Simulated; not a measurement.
# GeSb: the cost of one run

Program: an electronic-structure code. Level of theory: DFT PBE+D3(BJ), scalar-relativistic, plane waves, PAW. These are calculated values, not measurements.

16 further runs of the same task are left out: 16 set aside as unsound or not needed.

## Step 1: The starting structure

Symmetry: P3m1, No. 156, trigonal system. The conventional cell has a = 4.046 Å, b = 4.046 Å, c = 19.834 Å, α = 90.00°, β = 90.00°, γ = 120.00°. Ge (site symmetry 3m) is surrounded by 3 Ge at 2.43 Å. Around Sb (site symmetry 3m) lie 3 Sb at 2.86 Å.

Coordinates:

```
Ge Sb
1.0
     4.04577    0.00000    0.00000
    -2.02289    3.50374    0.00000
     0.00000    0.00000   19.83420
Ge Sb
2 2
Direct
  0.33333 0.66667 0.26138
  0.66667 0.33333 0.22688
  0.66667 0.33333 0.52103
  0.00000 0.00000 0.43784
```

## Step 2: The scan

Atoms count from 1 in the order of the input.

The upper layer of a bilayer is slid along a line and lifted, both layers rigid.

The axes are (1) slide of the upper layer along the long diagonal of the hexagonal surface cell, from Sb4 above Ge1: 9 values from 0.00 to 6.23 Å, periodic; (2) distance between the facing planes of atoms: 6 values from 3.50 to 5.30 Å.

Nothing else is relaxed. Energies count from the two layers apart. Points are written as (first, second).

## Step 3: Point (0.00 Å, 4.30 Å)

Contents of input.yaml:

```yaml
crystal:
  lattice:
    - [4.0457706693, 0.0, 0.0]
    - [-2.0228853346, 3.5037401775, 0.0]
    - [0.0, 0.0, 19.8341998421]
  atoms:
    - { symbol: Ge, position: [0.3333333333, 0.6666666667, 0.2613798927] }
    - { symbol: Ge, position: [0.6666666667, 0.3333333333, 0.226880844] }
    - { symbol: Sb, position: [0.0, 1.0, 0.5613637016] }
    - { symbol: Sb, position: [0.3333333333, 0.6666666667, 0.4781771436] }
basis:
  ecutwfc: 420
kpoints:
  mp_grid: { grid: [9, 9, 1] }
hamiltonian:
  xc: pbe
  pseudopotentials: { kind: paw, paw: { folder: soft_1 } }
  dispersion: d3bj
scf:
  occupations: { method: gaussian, width: 0.1 }
output:
  forces: true
  eigenvalues: true
efield:
  axis: 3
  dipole_correction: true
  ramp_width: 0.04
```

Launch:

```bash
$ dft run input.yaml --threads 1 --pin off --max-ram 3072MiB --backend cpu --events-out ev --progress --plain --runs-dir out
```

**Question.** How long does this run take on 1 thread of Arm Neoverse N1, shared host, and how much memory does it need?

About 18 s, with a peak of 0.44 GiB.
